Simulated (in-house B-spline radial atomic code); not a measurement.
# Fm⁸⁺: excited configurations

How much energy does it take to promote electrons of Fm⁸⁺ to other shells? Each configuration is solved by itself and compared with the reference.

Program: in-house B-spline radial atomic code version 1. Level of theory: scalar-relativistic (spin-free one-electron X2C) revTPSS, spin-polarised, spherical fractional occupations, Fermi nucleus, basis-set limit. These are calculated values, not measurements, unless marked.

**1. The atom as given**

- element: fermium (Z = 100)
- charge: +8
- electrons: 92
- configuration: [Rn] 5f6
- Hamiltonian: scalar-relativistic (X2C)
- nucleus: Fermi, rms radius 5.885 fm

Outer shells as boxes (Hund's rule):

[Rn] 5f6
```
[Rn] core
5f [↑ ][↑ ][↑ ][↑ ][↑ ][↑ ][  ]
```

Where spins are not typed, each open shell is filled with up spins first.

Settings, as recorded:

```ini
Z = 100
electrons = 92.0
configuration = [Rn] 5f6
hamiltonian = x2c
method = revtpss,revtpss
spin_polarised = True
nucleus = fermi
rms_radius = 5.885171946257791
mass_number = 257
atomic_mass = 257.095105419
speed_of_light = 137.035999084
```

From the earlier run of the reference: total energy -34723.196734 hartree. Levels, eight at most:

| orbital | occupation | energy (eV) | <r> (bohr) |
| --- | --- | --- | --- |
| 5p down | 3 | -417.57 | 0.6346 |
| 5d up | 5 | -270.36 | 0.7292 |
| 5d down | 5 | -265.51 | 0.7278 |
| 6s up | 1 | -178.65 | 1.156 |
| 6s down | 1 | -174.75 | 1.167 |
| 6p up | 3 | -135.43 | 1.347 |
| 6p down | 3 | -132.71 | 1.363 |
| 5f up | 6 | -131.40 | 0.9173 |

**2. Run with 1s2 2s2 2p6 3s2 3p6 3d10 4s2 4p6 4d10 4f6,7 5s2 5p6 5d10 5f6,0 6s2 6p6 6f0,1**

In configurations, two counts after a shell (as in p1,2) give the electrons with spin up and with spin down.

The settings differ from step 1 so:

```diff
@@ -2,3 +2,3 @@
 electrons = 92.0
-configuration = [Rn] 5f6
+configuration = 1s2 2s2 2p6 3s2 3p6 3d10 4s2 4p6 4d10 4f6,7 5s2 5p6 5d10 5f6,0 6s2 6p6 6f0,1
 hamiltonian = x2c
```

The program writes no log. Results of the run, from its result record (rounded, main fields):

```text
{
  "status": "converged",
  "iterations": 9,
  "energy [hartree]": {"total": -34698.784372, "kinetic": 44745.7748395, "nuclear": -91174.627765, "coulomb": 12289.0469887, "xc": -558.978435072},
  "orbitals [hartree, bohr; first row names the columns]": [
    ["name", "occ", "eps", "<r>"],
    ["1s up", 1.0, -5221.304, 0.011004],
    ["1s down", 1.0, -5221.3039, 0.011004],
    ["2s up", 1.0, -1013.5035, 0.049189],
    ["2s down", 1.0, -1013.5038, 0.049189],
    ["2p up", 3.0, -824.82195, 0.047122],
    ["2p down", 3.0, -824.82219, 0.047122],
    ["3s up", 1.0, -267.6682, 0.12933],
    ["3s down", 1.0, -267.67106, 0.12933],
    ["3p up", 3.0, -216.03978, 0.13488],
    ["3p down", 3.0, -216.04441, 0.13488],
    ["3d up", 5.0, -173.12627, 0.12454],
    ["3d down", 5.0, -173.12993, 0.12455],
    ["4s up", 1.0, -76.032949, 0.27851],
    ["4s down", 1.0, -76.080698, 0.27851],
    ["4p up", 3.0, -59.040148, 0.30176],
    ["4p down", 3.0, -59.086864, 0.3017],
    ["4d up", 5.0, -42.854293, 0.31331],
    ["4d down", 5.0, -42.894667, 0.31314],
    ["4f up", 6.0, -27.165615, 0.30217],
    ["4f down", 7.0, -27.196783, 0.30189],
    ["5s up", 1.0, -21.750764, 0.56212],
    ["5s down", 1.0, -21.651655, 0.56054],
    ["5p up", 3.0, -16.178449, 0.62978],
    ["5p down", 3.0, -16.039791, 0.6278],
    ["5d up", 5.0, -10.532027, 0.71739],
    ["5d down", 5.0, -10.360688, 0.71574],
    ["5f up", 6.0, -5.3008672, 0.88191],
    ["6s up", 1.0, -6.8961822, 1.1334],
    ["6s down", 1.0, -6.7628387, 1.1458],
    ["6p up", 3.0, -5.2393094, 1.3142],
    ["6p down", 3.0, -5.1571588, 1.3333],
    ["6f down", 1.0, -2.1594485, 2.2927]
  ],
  "sum_r [bohr^k]": {"-1": 971.0773, "1": 42.00928, "2": 38.67278},
  "energy_minus_base [hartree]": 24.4123622
}
```

Run time: 0.51 s. Hardware: 1 thread, shared host.

energy_minus_base is the energy less that of the reference run. Meta-GGA runs start from a PBE run whose iterations are not counted.

**3. 1s2 2s2 2p6 3s2 3p6 3d10 4s2 4p6 4d10 4f14 5s2 5p6 5d4,5 5f3,4 6s2 6p6**

The settings differ from step 2 so:

```diff
@@ -2,3 +2,3 @@
 electrons = 92.0
-configuration = 1s2 2s2 2p6 3s2 3p6 3d10 4s2 4p6 4d10 4f6,7 5s2 5p6 5d10 5f6,0 6s2 6p6 6f0,1
+configuration = 1s2 2s2 2p6 3s2 3p6 3d10 4s2 4p6 4d10 4f14 5s2 5p6 5d4,5 5f3,4 6s2 6p6
 hamiltonian = x2c
```

Result record:

```text
{
  "status": "converged",
  "iterations": 9,
  "energy [hartree]": {"total": -34717.8352556, "kinetic": 44760.1833766, "nuclear": -91300.6172077, "coulomb": 12383.4431982, "xc": -560.844622701},
  "orbitals [hartree, bohr; first row names the columns]": [
    ["name", "occ", "eps", "<r>"],
    ["1s up", 1.0, -5220.0209, 0.011004],
    ["1s down", 1.0, -5220.021, 0.011004],
    ["2s up", 1.0, -1012.1201, 0.049186],
    ["2s down", 1.0, -1012.1294, 0.049186],
    ["2p up", 3.0, -823.44469, 0.047118],
    ["2p down", 3.0, -823.45338, 0.047118],
    ["3s up", 1.0, -266.13655, 0.12933],
    ["3s down", 1.0, -266.14711, 0.12933],
    ["3p up", 3.0, -214.51305, 0.13489],
    ["3p down", 3.0, -214.525, 0.13489],
    ["3d up", 5.0, -171.60155, 0.12455],
    ["3d down", 5.0, -171.61585, 0.12455],
    ["4s up", 1.0, -74.782926, 0.27915],
    ["4s down", 1.0, -74.796234, 0.27914],
    ["4p up", 3.0, -57.856455, 0.3027],
    ["4p down", 3.0, -57.867815, 0.3027],
    ["4d up", 5.0, -41.69693, 0.31473],
    ["4d down", 5.0, -41.710796, 0.31476],
    ["4f up", 7.0, -25.944646, 0.30457],
    ["4f down", 7.0, -25.962358, 0.30464],
    ["5s up", 1.0, -21.000885, 0.56515],
    ["5s down", 1.0, -21.059206, 0.56559],
    ["5p up", 3.0, -15.482278, 0.63444],
    ["5p down", 3.0, -15.550533, 0.63475],
    ["5d up", 4.0, -9.8974037, 0.72689],
    ["5d down", 5.0, -9.9683328, 0.72651],
    ["5f up", 3.0, -4.7731018, 0.91666],
    ["5f down", 4.0, -4.8328802, 0.91226],
    ["6s up", 1.0, -6.5153481, 1.1586],
    ["6s down", 1.0, -6.5503076, 1.155],
    ["6p up", 3.0, -4.942295, 1.3512],
    ["6p down", 3.0, -4.9640149, 1.3471]
  ],
  "sum_r [bohr^k]": {"-1": 972.3318, "1": 40.78904, "2": 34.50282},
  "energy_minus_base [hartree]": 5.36147858
}
```

It took 0.51 s on 1 thread, shared host.

**4. 1s2 2s2 2p6 3s2 3p6 3d10 4s2 4p6 4d10 4f14 5s2 5p6 5d10 5f1,5 6s2 6p6**

The settings differ from step 3 so:

```diff
@@ -2,3 +2,3 @@
 electrons = 92.0
-configuration = 1s2 2s2 2p6 3s2 3p6 3d10 4s2 4p6 4d10 4f14 5s2 5p6 5d4,5 5f3,4 6s2 6p6
+configuration = 1s2 2s2 2p6 3s2 3p6 3d10 4s2 4p6 4d10 4f14 5s2 5p6 5d10 5f1,5 6s2 6p6
 hamiltonian = x2c
```

Result record:

```text
{
  "status": "converged",
  "iterations": 9,
  "energy [hartree]": {"total": -34723.0434611, "kinetic": 44765.6168357, "nuclear": -91322.4274636, "coulomb": 12394.9972181, "xc": -561.230051315},
  "orbitals [hartree, bohr; first row names the columns]": [
    ["name", "occ", "eps", "<r>"],
    ["1s up", 1.0, -5219.7987, 0.011004],
    ["1s down", 1.0, -5219.7987, 0.011004],
    ["2s up", 1.0, -1011.9132, 0.049187],
    ["2s down", 1.0, -1011.9139, 0.049187],
    ["2p up", 3.0, -823.23591, 0.047119],
    ["2p down", 3.0, -823.23674, 0.047119],
    ["3s up", 1.0, -265.97446, 0.12933],
    ["3s down", 1.0, -265.99951, 0.12934],
    ["3p up", 3.0, -214.35116, 0.13489],
    ["3p down", 3.0, -214.37895, 0.1349],
    ["3d up", 5.0, -171.43845, 0.12455],
    ["3d down", 5.0, -171.46146, 0.12456],
    ["4s up", 1.0, -74.639123, 0.27918],
    ["4s down", 1.0, -74.655548, 0.27915],
    ["4p up", 3.0, -57.714271, 0.30274],
    ["4p down", 3.0, -57.727696, 0.30273],
    ["4d up", 5.0, -41.555287, 0.31479],
    ["4d down", 5.0, -41.571502, 0.31482],
    ["4f up", 7.0, -25.803265, 0.30466],
    ["4f down", 7.0, -25.831007, 0.30472],
    ["5s up", 1.0, -20.888901, 0.56551],
    ["5s down", 1.0, -20.964372, 0.56638],
    ["5p up", 3.0, -15.375758, 0.63495],
    ["5p down", 3.0, -15.473437, 0.6361],
    ["5d up", 5.0, -9.794661, 0.72809],
    ["5d down", 5.0, -9.9124546, 0.72902],
    ["5f up", 1.0, -4.6832356, 0.9234],
    ["5f down", 5.0, -4.8051238, 0.91817],
    ["6s up", 1.0, -6.4517598, 1.1645],
    ["6s down", 1.0, -6.5464166, 1.1569],
    ["6p up", 3.0, -4.8975191, 1.3594],
    ["6p down", 3.0, -4.9636149, 1.3489]
  ],
  "sum_r [bohr^k]": {"-1": 972.5487, "1": 40.69632, "2": 34.34478},
  "energy_minus_base [hartree]": 0.153272991
}
```

Wall time 0.51 s (1 thread, shared host).

**5. 1s2 2s2 2p6 3s2 3p6 3d10 4s2 4p6 4d10 4f14 5s2 5p6 5d10 5f5,1 6s2 6p6**

The settings differ from step 4 so:

```diff
@@ -2,3 +2,3 @@
 electrons = 92.0
-configuration = 1s2 2s2 2p6 3s2 3p6 3d10 4s2 4p6 4d10 4f14 5s2 5p6 5d10 5f1,5 6s2 6p6
+configuration = 1s2 2s2 2p6 3s2 3p6 3d10 4s2 4p6 4d10 4f14 5s2 5p6 5d10 5f5,1 6s2 6p6
 hamiltonian = x2c
```

Result record:

```text
{
  "status": "converged",
  "iterations": 9,
  "energy [hartree]": {"total": -34723.0434611, "kinetic": 44765.6168357, "nuclear": -91322.4274636, "coulomb": 12394.9972181, "xc": -561.230051315},
  "orbitals [hartree, bohr; first row names the columns]": [
    ["name", "occ", "eps", "<r>"],
    ["1s up", 1.0, -5219.7987, 0.011004],
    ["1s down", 1.0, -5219.7987, 0.011004],
    ["2s up", 1.0, -1011.9139, 0.049187],
    ["2s down", 1.0, -1011.9132, 0.049187],
    ["2p up", 3.0, -823.23674, 0.047119],
    ["2p down", 3.0, -823.23591, 0.047119],
    ["3s up", 1.0, -265.99951, 0.12934],
    ["3s down", 1.0, -265.97446, 0.12933],
    ["3p up", 3.0, -214.37895, 0.1349],
    ["3p down", 3.0, -214.35116, 0.13489],
    ["3d up", 5.0, -171.46146, 0.12456],
    ["3d down", 5.0, -171.43845, 0.12455],
    ["4s up", 1.0, -74.655548, 0.27915],
    ["4s down", 1.0, -74.639123, 0.27918],
    ["4p up", 3.0, -57.727696, 0.30273],
    ["4p down", 3.0, -57.714271, 0.30274],
    ["4d up", 5.0, -41.571502, 0.31482],
    ["4d down", 5.0, -41.555287, 0.31479],
    ["4f up", 7.0, -25.831007, 0.30472],
    ["4f down", 7.0, -25.803265, 0.30466],
    ["5s up", 1.0, -20.964372, 0.56638],
    ["5s down", 1.0, -20.888901, 0.56551],
    ["5p up", 3.0, -15.473437, 0.6361],
    ["5p down", 3.0, -15.375758, 0.63495],
    ["5d up", 5.0, -9.9124546, 0.72902],
    ["5d down", 5.0, -9.794661, 0.72809],
    ["5f up", 5.0, -4.8051238, 0.91817],
    ["5f down", 1.0, -4.6832356, 0.9234],
    ["6s up", 1.0, -6.5464166, 1.1569],
    ["6s down", 1.0, -6.4517598, 1.1645],
    ["6p up", 3.0, -4.9636149, 1.3489],
    ["6p down", 3.0, -4.8975191, 1.3594]
  ],
  "sum_r [bohr^k]": {"-1": 972.5487, "1": 40.69632, "2": 34.34478},
  "energy_minus_base [hartree]": 0.153272991
}
```

Run time: 0.52 s. Hardware: 1 thread, shared host.

**6. Energies above the reference**

| net move | configuration | 2|M_S|+1 | energy above the reference (eV) | largest <r> (bohr) |
| --- | --- | --- | --- | --- |
| same shells, spins typed | 1s2 2s2 2p6 3s2 3p6 3d10 4s2 4p6 4d10 4f14 5s2 5p6 5d10 5f1,5 6s2 6p6 | 5 | 4.171 | 1.36 |
| same shells, spins typed | 1s2 2s2 2p6 3s2 3p6 3d10 4s2 4p6 4d10 4f14 5s2 5p6 5d10 5f5,1 6s2 6p6 | 5 | 4.171 | 1.36 |
| 5d → 5f, spins typed | 1s2 2s2 2p6 3s2 3p6 3d10 4s2 4p6 4d10 4f14 5s2 5p6 5d4,5 5f3,4 6s2 6p6 | 3 | 145.89 | 1.35 |
| 4f → 6f, spins typed | 1s2 2s2 2p6 3s2 3p6 3d10 4s2 4p6 4d10 4f6,7 5s2 5p6 5d10 5f6,0 6s2 6p6 6f0,1 | 5 | 664.29 | 2.29 |

What this shows: At the bottom stands same shells, spins typed (4.171 eV), at the top 4f → 6f, spins typed (664.29 eV). 1 of them lies more than 60 % above minus the reference's highest level (131.40 eV), in the range where a state can decay by emitting an electron. The reference has 2|M_S|+1 = 7; 4 of the configurations differ from it in spin. These are spherical averages at the typed spins, not spectroscopic levels.
